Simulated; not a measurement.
# C3H9BO3: relaxing the atoms and harmonic vibrations, part 2 of 3

Aim: for C3H9BO3, 3 runs in a chain (relaxing the atoms and harmonic vibrations).

DFT PBE+D3(BJ), Gaussian basis def2-SVP, and further levels as typed in the inputs.

## 3. Relaxing the atoms: B3LYP+D3(BJ), Gaussian basis def2-TZVP

It takes the final geometry of step 2.

Contents of input.yaml:

```yaml
relax:
  f_tol: 0.001
  max_steps: 200
crystal:
  periodic: [false, false, false]
  atoms:
    - { symbol: C, position_ang: [-1.5791625, -1.66185663, 0.5147023] }
    - { symbol: O, position_ang: [-0.18406144, -1.51129796, 0.37843973] }
    - { symbol: B, position_ang: [0.43673055, -0.40230539, -0.14896008] }
    - { symbol: O, position_ang: [1.66734173, -0.63436385, -0.70438656] }
    - { symbol: C, position_ang: [2.48279003, 0.41510601, -1.18574193] }
    - { symbol: O, position_ang: [-0.06161739, 0.88630426, -0.16307386] }
    - { symbol: C, position_ang: [-1.04378579, 1.38192982, 0.72197147] }
    - { symbol: H, position_ang: [-1.82173692, -2.74312842, 0.45478685] }
    - { symbol: H, position_ang: [-2.14821121, -1.14232461, -0.28770633] }
    - { symbol: H, position_ang: [-1.94994265, -1.28932854, 1.4957386] }
    - { symbol: H, position_ang: [2.20677785, 1.39679843, -0.74634477] }
    - { symbol: H, position_ang: [3.54109034, 0.18875911, -0.93958673] }
    - { symbol: H, position_ang: [2.39898459, 0.49714329, -2.29191942] }
    - { symbol: H, position_ang: [-2.07474391, 1.21134883, 0.34119275] }
    - { symbol: H, position_ang: [-0.90019255, 2.47728599, 0.82575916] }
    - { symbol: H, position_ang: [-0.97025972, 0.92992765, 1.73512883] }
basis:
  gaussian: { orbitals: def2-TZVP }
hamiltonian:
  xc: { name: B3LYP }
  dispersion: d3bj
```

Run with:

```sh
dft run input.yaml --threads 2 --pin off --max-ram 6144MiB --backend cpu --events-out ev --progress --plain --runs-dir out
```

What it wrote:

```text
Warning: RAYON_NUM_THREADS=2 ignored (pool sized by the plan → 2); use --threads N
The last accepted step is kept in <dir> (removed where the run ends without a failure and the disk answers)
Engine: dft, aarch64-unknown-linux-gnu
Functional definition: B3LYP
  parameter a0 = 0.2
  parameter ax = 0.72
  parameter ac = 0.81
  exchange = (1 - a0 - ax)*slater_x + ax*b88_x + a0*exact_x
  correlation = (1 - ac)*vwn_rpa_c + ac*lyp_c
1558 factors; their error is unknown
mean field evaluation 1: about -10069.5657 eV, gradient 8.4e1 eV
mean field evaluation 2: about -10057.7605 eV, gradient 1.2e2 eV
mean field evaluation 4: about -10082.6809 eV, gradient 5.0e0 eV
mean field evaluation 8: about -10082.7179 eV, gradient 5.4e-1 eV
mean field evaluation 16: about -10082.7183 eV, gradient 1.2e-4 eV
mean field -10082.71831458 eV, -370.5330637487 hartree, gradient 1.7e-5 eV, S^2 0.000000; 0 other end points of the search recorded, 0 dependent functions left out
the calculation of the forces begins
reference -10082.71864668 eV, -370.5330759534 hartree; 28, 28 occupied and 243, 243 virtual orbitals, 1558 factors
relax step   1: F+E_penalty+E_count = -10083.20699287 eV  Δ(F+E_penalty+E_count) = +0.000e0 eV  max|allowed force component| = 8.461e-1 eV/Å  Δτ_max = 0.0000 Å  (30 SCF iters, accepted)
these checks for a lower state are left out or cut short: starts, cluster_reference, orbital_swaps, neighbouring_geometries, increment
1558 factors; their error is unknown
mean field -10082.77295936 eV, -370.5350719076 hartree, gradient 7.4e-6 eV, S^2 0.000000; 0 other end points of the search recorded, 0 dependent functions left out
the calculation of the forces begins
reference -10082.77328824 eV, -370.5350839936 hartree; 28, 28 occupied and 243, 243 virtual orbitals, 1558 factors
relax step   2: F+E_penalty+E_count = -10083.26375377 eV  Δ(F+E_penalty+E_count) = -5.676e-2 eV  max|allowed force component| = 3.847e-1 eV/Å  Δτ_max = 0.0228 Å  (33 SCF iters, accepted)
these checks for a lower state are left out or cut short: starts, cluster_reference, orbital_swaps, neighbouring_geometries, increment
1558 factors; their error is unknown
mean field evaluation 32: about -10082.7803 eV, gradient 7.4e-6 eV
mean field -10082.78025539 eV, -370.5353400315 hartree, gradient 7.4e-6 eV, S^2 0.000000; 0 other end points of the search recorded, 0 dependent functions left out
the calculation of the forces begins
reference -10082.78058278 eV, -370.5353520629 hartree; 28, 28 occupied and 243, 243 virtual orbitals, 1558 factors
relax step   3: F+E_penalty+E_count = -10083.27144642 eV  Δ(F+E_penalty+E_count) = -7.693e-3 eV  max|allowed force component| = 7.063e-2 eV/Å  Δτ_max = 0.0145 Å  (34 SCF iters, accepted)
these checks for a lower state are left out or cut short: starts, cluster_reference, orbital_swaps, neighbouring_geometries, increment
1558 factors; their error is unknown
mean field -10082.78037823 eV, -370.5353445458 hartree, gradient 7.3e-6 eV, S^2 0.000000; 0 other end points of the search recorded, 0 dependent functions left out
the calculation of the forces begins
reference -10082.78070579 eV, -370.5353565837 hartree; 28, 28 occupied and 243, 243 virtual orbitals, 1558 factors
relax step   4: F+E_penalty+E_count = -10083.27195711 eV  Δ(F+E_penalty+E_count) = -5.107e-4 eV  max|allowed force component| = 5.246e-2 eV/Å  Δτ_max = 0.0259 Å  (32 SCF iters, accepted)
these checks for a lower state are left out or cut short: starts, cluster_reference, orbital_swaps, neighbouring_geometries, increment
1558 factors; their error is unknown
mean field -10082.78133306 eV, -370.5353796351 hartree, gradient 7.8e-6 eV, S^2 0.000000; 0 other end points of the search recorded, 0 dependent functions left out
the calculation of the forces begins
reference -10082.78166167 eV, -370.5353917115 hartree; 28, 28 occupied and 243, 243 virtual orbitals, 1558 factors
relax step   5: F+E_penalty+E_count = -10083.27279616 eV  Δ(F+E_penalty+E_count) = -8.391e-4 eV  max|allowed force component| = 6.891e-2 eV/Å  Δτ_max = 0.0770 Å  (32 SCF iters, accepted)
these checks for a lower state are left out or cut short: starts, cluster_reference, orbital_swaps, neighbouring_geometries, increment
1558 factors; their error is unknown
mean field -10082.78211455 eV, -370.5354083545 hartree, gradient 7.3e-6 eV, S^2 0.000000; 0 other end points of the search recorded, 0 dependent functions left out
the calculation of the forces begins
reference -10082.78244311 eV, -370.5354204290 hartree; 28, 28 occupied and 243, 243 virtual orbitals, 1558 factors
relax step   6: F+E_penalty+E_count = -10083.27325929 eV  Δ(F+E_penalty+E_count) = -4.631e-4 eV  max|allowed force component| = 6.024e-2 eV/Å  Δτ_max = 0.0101 Å  (32 SCF iters, accepted)
these checks for a lower state are left out or cut short: starts, cluster_reference, orbital_swaps, neighbouring_geometries, increment
1558 factors; their error is unknown
mean field -10082.78296609 eV, -370.5354396482 hartree, gradient 7.6e-6 eV, S^2 0.000000; 0 other end points of the search recorded, 0 dependent functions left out
the calculation of the forces begins
reference -10082.78329485 eV, -370.5354517297 hartree; 28, 28 occupied and 243, 243 virtual orbitals, 1558 factors
relax step   7: F+E_penalty+E_count = -10083.27402590 eV  Δ(F+E_penalty+E_count) = -7.666e-4 eV  max|allowed force component| = 3.065e-2 eV/Å  Δτ_max = 0.0535 Å  (31 SCF iters, accepted)
these checks for a lower state are left out or cut short: starts, cluster_reference, orbital_swaps, neighbouring_geometries, increment
1558 factors; their error is unknown
mean field evaluation 64: about -10082.7838 eV, gradient 2.7e-4 eV
mean field -10082.78381200 eV, -370.5354707346 hartree, gradient 7.2e-6 eV, S^2 0.000000; 0 other end points of the search recorded, 0 dependent functions left out
the calculation of the forces begins
reference -10082.78414119 eV, -370.5354828322 hartree; 28, 28 occupied and 243, 243 virtual orbitals, 1558 factors
relax step   8: F+E_penalty+E_count = -10083.27473062 eV  Δ(F+E_penalty+E_count) = -7.047e-4 eV  max|allowed force component| = 7.494e-2 eV/Å  Δτ_max = 0.0602 Å  (31 SCF iters, accepted)
these checks for a lower state are left out or cut short: starts, cluster_reference, orbital_swaps, neighbouring_geometries, increment
1558 factors; their error is unknown
mean field -10082.78446142 eV, -370.5354946005 hartree, gradient 7.2e-6 eV, S^2 0.000000; 0 other end points of the search recorded, 0 dependent functions left out
the calculation of the forces begins
reference -10082.78479077 eV, -370.5355067038 hartree; 28, 28 occupied and 243, 243 virtual orbitals, 1558 factors
relax step   9: F+E_penalty+E_count = -10083.27533324 eV  Δ(F+E_penalty+E_count) = -6.026e-4 eV  max|allowed force component| = 6.729e-2 eV/Å  Δτ_max = 0.0347 Å  (32 SCF iters, accepted)
these checks for a lower state are left out or cut short: starts, cluster_reference, orbital_swaps, neighbouring_geometries, increment
1558 factors; their error is unknown
mean field -10082.78481059 eV, -370.5355074320 hartree, gradient 7.3e-6 eV, S^2 0.000000; 0 other end points of the search recorded, 0 dependent functions left out
the calculation of the forces begins
reference -10082.78514001 eV, -370.5355195382 hartree; 28, 28 occupied and 243, 243 virtual orbitals, 1558 factors
relax step  10: F+E_penalty+E_count = -10083.27593111 eV  Δ(F+E_penalty+E_count) = -5.979e-4 eV  max|allowed force component| = 5.686e-2 eV/Å  Δτ_max = 0.0405 Å  (32 SCF iters, accepted)
these checks for a lower state are left out or cut short: starts, cluster_reference, orbital_swaps, neighbouring_geometries, increment
1558 factors; their error is unknown
mean field -10082.78528390 eV, -370.5355248260 hartree, gradient 7.3e-6 eV, S^2 0.000000; 0 other end points of the search recorded, 0 dependent functions left out
the calculation of the forces begins
reference -10082.78561317 eV, -370.5355369264 hartree; 28, 28 occupied and 243, 243 virtual orbitals, 1558 factors
relax step  11: F+E_penalty+E_count = -10083.27656400 eV  Δ(F+E_penalty+E_count) = -6.329e-4 eV  max|allowed force component| = 7.434e-2 eV/Å  Δτ_max = 0.0632 Å  (32 SCF iters, accepted)
these checks for a lower state are left out or cut short: starts, cluster_reference, orbital_swaps, neighbouring_geometries, increment
1558 factors; their error is unknown
mean field -10082.78543456 eV, -370.5355303626 hartree, gradient 7.4e-6 eV, S^2 0.000000; 0 other end points of the search recorded, 0 dependent functions left out
the calculation of the forces begins
reference -10082.78576345 eV, -370.5355424490 hartree; 28, 28 occupied and 243, 243 virtual orbitals, 1558 factors
relax step  12: F+E_penalty+E_count = -10083.27691408 eV  Δ(F+E_penalty+E_count) = -3.501e-4 eV  max|allowed force component| = 8.059e-2 eV/Å  Δτ_max = 0.0380 Å  (31 SCF iters, accepted)
these checks for a lower state are left out or cut short: starts, cluster_reference, orbital_swaps, neighbouring_geometries, increment
1558 factors; their error is unknown
mean field evaluation 96: about -10082.7697 eV, gradient 2.9e0 eV
mean field -10082.78457470 eV, -370.5354987635 hartree, gradient 7.4e-6 eV, S^2 0.000000; 0 other end points of the search recorded, 0 dependent functions left out
the calculation of the forces begins
reference -10082.78490312 eV, -370.5355108326 hartree; 28, 28 occupied and 243, 243 virtual orbitals, 1558 factors
relax step  13: F+E_penalty+E_count = -10083.27622636 eV  Δ(F+E_penalty+E_count) = +6.877e-4 eV  max|allowed force component| = 1.353e-1 eV/Å  Δτ_max = 0.0690 Å  (32 SCF iters, rejected (line search))
these checks for a lower state are left out or cut short: starts, cluster_reference, orbital_swaps, neighbouring_geometries, increment
1558 factors; their error is unknown
mean field -10082.78610180 eV, -370.5355548834 hartree, gradient 7.3e-6 eV, S^2 0.000000; 0 other end points of the search recorded, 0 dependent functions left out
the calculation of the forces begins
reference -10082.78643022 eV, -370.5355669525 hartree; 28, 28 occupied and 243, 243 virtual orbitals, 1558 factors
relax step  14: F+E_penalty+E_count = -10083.27756085 eV  Δ(F+E_penalty+E_count) = -6.468e-4 eV  max|allowed force component| = 1.023e-2 eV/Å  Δτ_max = 0.0337 Å  (31 SCF iters, accepted)
these checks for a lower state are left out or cut short: starts, cluster_reference, orbital_swaps, neighbouring_geometries, increment
1558 factors; their error is unknown
mean field -10082.78634789 eV, -370.5355639268 hartree, gradient 7.4e-6 eV, S^2 0.000000; 0 other end points of the search recorded, 0 dependent functions left out
the calculation of the forces begins
reference -10082.78667596 eV, -370.5355759831 hartree; 28, 28 occupied and 243, 243 virtual orbitals, 1558 factors
relax step  15: F+E_penalty+E_count = -10083.27786613 eV  Δ(F+E_penalty+E_count) = -3.053e-4 eV  max|allowed force component| = 2.473e-2 eV/Å  Δτ_max = 0.0480 Å  (31 SCF iters, accepted)
these checks for a lower state are left out or cut short: starts, cluster_reference, orbital_swaps, neighbouring_geometries, increment
1558 factors; their error is unknown
mean field -10082.78626298 eV, -370.5355608066 hartree, gradient 7.4e-6 eV, S^2 0.000000; 0 other end points of the search recorded, 0 dependent functions left out
the calculation of the forces begins
reference -10082.78659093 eV, -370.5355728586 hartree; 28, 28 occupied and 243, 243 virtual orbitals, 1558 factors
relax step  16: F+E_penalty+E_count = -10083.27789370 eV  Δ(F+E_penalty+E_count) = -2.758e-5 eV  max|allowed force component| = 6.036e-2 eV/Å  Δτ_max = 0.0578 Å  (32 SCF iters, accepted)
these checks for a lower state are left out or cut short: starts, cluster_reference, orbital_swaps, neighbouring_geometries, increment
1558 factors; their error is unknown
mean field evaluation 128: about -10082.7865 eV, gradient 5.8e-3 eV
mean field -10082.78647547 eV, -370.5355686154 hartree, gradient 7.3e-6 eV, S^2 0.000000; 0 other end points of the search recorded, 0 dependent functions left out
the calculation of the forces begins
reference -10082.78680337 eV, -370.5355806656 hartree; 28, 28 occupied and 243, 243 virtual orbitals, 1558 factors
relax step  17: F+E_penalty+E_count = -10083.27808581 eV  Δ(F+E_penalty+E_count) = -1.921e-4 eV  max|allowed force component| = 1.896e-2 eV/Å  Δτ_max = 0.0091 Å  (33 SCF iters, accepted)
these checks for a lower state are left out or cut short: starts, cluster_reference, orbital_swaps, neighbouring_geometries, increment
1558 factors; their error is unknown
mean field -10082.78656920 eV, -370.5355720600 hartree, gradient 7.3e-6 eV, S^2 0.000000; 0 other end points of the search recorded, 0 dependent functions left out
the calculation of the forces begins
reference -10082.78689710 eV, -370.5355841099 hartree; 28, 28 occupied and 243, 243 virtual orbitals, 1558 factors
relax step  18: F+E_penalty+E_count = -10083.27814227 eV  Δ(F+E_penalty+E_count) = -5.646e-5 eV  max|allowed force component| = 3.305e-3 eV/Å  Δτ_max = 0.0096 Å  (34 SCF iters, accepted)
these checks for a lower state are left out or cut short: starts, cluster_reference, orbital_swaps, neighbouring_geometries, increment
1558 factors; their error is unknown
mean field -10082.78660554 eV, -370.5355733955 hartree, gradient 7.3e-6 eV, S^2 0.000000; 0 other end points of the search recorded, 0 dependent functions left out
the calculation of the forces begins
reference -10082.78693346 eV, -370.5355854461 hartree; 28, 28 occupied and 243, 243 virtual orbitals, 1558 factors
relax step  19: F+E_penalty+E_count = -10083.27817831 eV  Δ(F+E_penalty+E_count) = -3.604e-5 eV  max|allowed force component| = 5.208e-3 eV/Å  Δτ_max = 0.0170 Å  (32 SCF iters, accepted)
these checks for a lower state are left out or cut short: starts, cluster_reference, orbital_swaps, neighbouring_geometries, increment
1558 factors; their error is unknown
mean field -10082.78661292 eV, -370.5355736665 hartree, gradient 7.3e-6 eV, S^2 0.000000; 0 other end points of the search recorded, 0 dependent functions left out
the calculation of the forces begins
reference -10082.78694095 eV, -370.5355857215 hartree; 28, 28 occupied and 243, 243 virtual orbitals, 1558 factors
relax step  20: F+E_penalty+E_count = -10083.27814180 eV  Δ(F+E_penalty+E_count) = +3.651e-5 eV  max|allowed force component| = 2.521e-2 eV/Å  Δτ_max = 0.0368 Å  (31 SCF iters, rejected (line search))
these checks for a lower state are left out or cut short: starts, cluster_reference, orbital_swaps, neighbouring_geometries, increment
1558 factors; their error is unknown
mean field -10082.78663108 eV, -370.5355743338 hartree, gradient 7.3e-6 eV, S^2 0.000000; 0 other end points of the search recorded, 0 dependent functions left out
the calculation of the forces begins
reference -10082.78695902 eV, -370.5355863855 hartree; 28, 28 occupied and 243, 243 virtual orbitals, 1558 factors
relax step  21: F+E_penalty+E_count = -10083.27818864 eV  Δ(F+E_penalty+E_count) = -1.033e-5 eV  max|allowed force component| = 1.473e-2 eV/Å  Δτ_max = 0.0182 Å  (33 SCF iters, accepted)
these checks for a lower state are left out or cut short: starts, cluster_reference, orbital_swaps, neighbouring_geometries, increment
1558 factors; their error is unknown
mean field evaluation 160: about -10082.7993 eV, gradient 6.5e-4 eV
mean field -10082.78665876 eV, -370.5355753512 hartree, gradient 7.3e-6 eV, S^2 0.000000; 0 other end points of the search recorded, 0 dependent functions left out
the calculation of the forces begins
reference -10082.78698673 eV, -370.5355874040 hartree; 28, 28 occupied and 243, 243 virtual orbitals, 1558 factors
relax step  22: F+E_penalty+E_count = -10083.27820219 eV  Δ(F+E_penalty+E_count) = -1.355e-5 eV  max|allowed force component| = 3.957e-3 eV/Å  Δτ_max = 0.0089 Å  (34 SCF iters, accepted)
these checks for a lower state are left out or cut short: starts, cluster_reference, orbital_swaps, neighbouring_geometries, increment
1558 factors; their error is unknown
mean field -10082.78665994 eV, -370.5355753946 hartree, gradient 7.3e-6 eV, S^2 0.000000; 0 other end points of the search recorded, 0 dependent functions left out
the calculation of the forces begins
reference -10082.78698791 eV, -370.5355874470 hartree; 28, 28 occupied and 243, 243 virtual orbitals, 1558 factors
relax step  23: F+E_penalty+E_count = -10083.27820322 eV  Δ(F+E_penalty+E_count) = -1.032e-6 eV  max|allowed force component| = 2.238e-3 eV/Å  Δτ_max = 0.0005 Å  (34 SCF iters, accepted)
these checks for a lower state are left out or cut short: starts, cluster_reference, orbital_swaps, neighbouring_geometries, increment
1558 factors; their error is unknown
mean field -10082.78666235 eV, -370.5355754832 hartree, gradient 7.3e-6 eV, S^2 0.000000; 0 other end points of the search recorded, 0 dependent functions left out
the calculation of the forces begins
reference -10082.78699031 eV, -370.5355875352 hartree; 28, 28 occupied and 243, 243 virtual orbitals, 1558 factors
relax step  24: F+E_penalty+E_count = -10083.27820422 eV  Δ(F+E_penalty+E_count) = -9.984e-7 eV  max|allowed force component| = 7.505e-4 eV/Å  Δτ_max = 0.0015 Å  (34 SCF iters, accepted)
1558 factors; their error is unknown
mean field evaluation 192: about -10082.7990 eV, gradient 4.2e-1 eV
mean field -10082.78666235 eV, -370.5355754832 hartree, gradient 7.3e-6 eV, S^2 0.000000; 1 other end points of the search recorded, 0 dependent functions left out
the calculation of the forces begins
reference -10082.78699031 eV, -370.5355875352 hartree; 28, 28 occupied and 243, 243 virtual orbitals, 1558 factors
Total energy: -10083.27853217 eV, -370.5536513657 hartree
Atom 0 at    -1.562310    -1.666622     0.563686 Å, force     0.000482    -0.000184     0.000128 eV/Å
Atom 1 at    -0.164516    -1.499229     0.420567 Å, force    -0.000750     0.000082    -0.000187 eV/Å
Atom 2 at     0.453820    -0.406687    -0.123327 Å, force     0.000607     0.000016    -0.000308 eV/Å
Atom 3 at     1.690621    -0.639279    -0.648288 Å, force    -0.000258     0.000086     0.000350 eV/Å
Atom 4 at     2.491223     0.426700    -1.136115 Å, force    -0.000206    -0.000235    -0.000209 eV/Å
Atom 5 at    -0.043670     0.872095    -0.182219 Å, force    -0.000040     0.000257     0.000233 eV/Å
Atom 6 at    -1.093513     1.387199     0.617981 Å, force     0.000122    -0.000142    -0.000264 eV/Å
Atom 7 at    -1.774703    -2.733458     0.495127 Å, force     0.000025     0.000038     0.000052 eV/Å
Atom 8 at    -2.119407    -1.152611    -0.223154 Å, force    -0.000002    -0.000011     0.000002 eV/Å
Atom 9 at    -1.909098    -1.307107     1.535435 Å, force    -0.000110     0.000022    -0.000017 eV/Å
Atom 10 at     2.627833     1.201766    -0.378804 Å, force     0.000029     0.000104     0.000176 eV/Å
Atom 11 at     3.461006     0.008538    -1.402001 Å, force     0.000230    -0.000066    -0.000012 eV/Å
Atom 12 at     2.042335     0.883620    -2.020870 Å, force    -0.000085     0.000086    -0.000046 eV/Å
Atom 13 at    -2.066416     1.219725     0.151146 Å, force    -0.000030     0.000010     0.000100 eV/Å
Atom 14 at    -0.936240     2.461242     0.714986 Å, force    -0.000078    -0.000049    -0.000004 eV/Å
Atom 15 at    -1.096964     0.944105     1.615848 Å, force     0.000067    -0.000015     0.000007 eV/Å
Dipole moment:    -0.406266     0.330509     0.115254 e Å
```

Wall time 4.8 min (2 threads of Arm Neoverse V1, shared host); peak memory 0.86 GiB.

The steps of the relaxation:

| step | energy from step 1 (eV) | largest force component (eV/Å) |
| --- | --- | --- |
| 1 | 0.0000 | 0.8461 |
| 2 | -0.0568 | 0.3847 |
| 3 | -0.0645 | 0.0706 |
| 4 | -0.0650 | 0.0525 |
| 5 | -0.0658 | 0.0689 |
| 6 | -0.0663 | 0.0602 |
| 7 | -0.0670 | 0.0306 |
| 8 | -0.0677 | 0.0749 |
| 9 | -0.0683 | 0.0673 |
| 10 | -0.0689 | 0.0569 |
| 11 | -0.0696 | 0.0743 |
| 12 | -0.0699 | 0.0806 |
| 13 | -0.0692 | 0.1353 |
| 14 | -0.0706 | 0.0102 |
| 15 | -0.0709 | 0.0247 |
| 16 | -0.0709 | 0.0604 |
| 17 | -0.0711 | 0.0190 |
| 18 | -0.0711 | 0.0033 |
| 19 | -0.0712 | 0.0052 |
| 20 | -0.0711 | 0.0252 |
| 21 | -0.0712 | 0.0147 |
| 22 | -0.0712 | 0.0040 |
| 23 | -0.0712 | 0.0022 |
| 24 | -0.0712 | 0.0008 |

Step 1 is the start. Steps 13, 20 were tried and not accepted.

Before: Bond lengths (14 of 15 bonds, heavy atoms first): C1–O2 1.410 Å, O2–B3 1.376 Å, B3–O4 1.370 Å, O4–C5 1.414 Å, B3–O6 1.382 Å, O6–C7 1.412 Å, C1–H8 1.110 Å, C1–H9 1.112 Å, C1–H10 1.113 Å, C5–H11 1.110 Å, C5–H12 1.110 Å, C5–H13 1.112 Å, C7–H14 1.112 Å, C7–H15 1.110 Å. Angles (14 of 24 angles, heavy atoms first): C1–O2–B3 124.7°, O2–B3–O4 115.1°, O2–B3–O6 126.4°, O4–B3–O6 118.5°, B3–O4–C5 122.0°, B3–O6–C7 124.9°, O2–C1–H8 108.4°, O2–C1–H9 112.7°, O2–C1–H10 112.3°, O4–C5–H11 112.2°, O4–C5–H12 108.9°, O4–C5–H13 110.5°, O6–C7–H14 112.1°, O6–C7–H15 108.4°.

After: Bond lengths (14 of 15 bonds, heavy atoms first): C1–O2 1.415 Å, O2–B3 1.368 Å, B3–O4 1.364 Å, O4–C5 1.420 Å, B3–O6 1.373 Å, O6–C7 1.417 Å, C1–H8 1.090 Å, C1–H9 1.093 Å, C1–H10 1.093 Å, C5–H11 1.092 Å, C5–H12 1.089 Å, C5–H13 1.092 Å, C7–H14 1.092 Å, C7–H15 1.090 Å. Angles (14 of 24 angles, heavy atoms first): C1–O2–B3 125.5°, O2–B3–O4 115.3°, O2–B3–O6 126.6°, O4–B3–O6 118.1°, B3–O4–C5 121.0°, B3–O6–C7 125.6°, O2–C1–H8 107.6°, O2–C1–H9 112.0°, O2–C1–H10 111.4°, O4–C5–H11 111.4°, O4–C5–H12 107.3°, O4–C5–H13 111.1°, O6–C7–H14 111.3°, O6–C7–H15 107.6°.

(Part 2 of 3 ends here.)
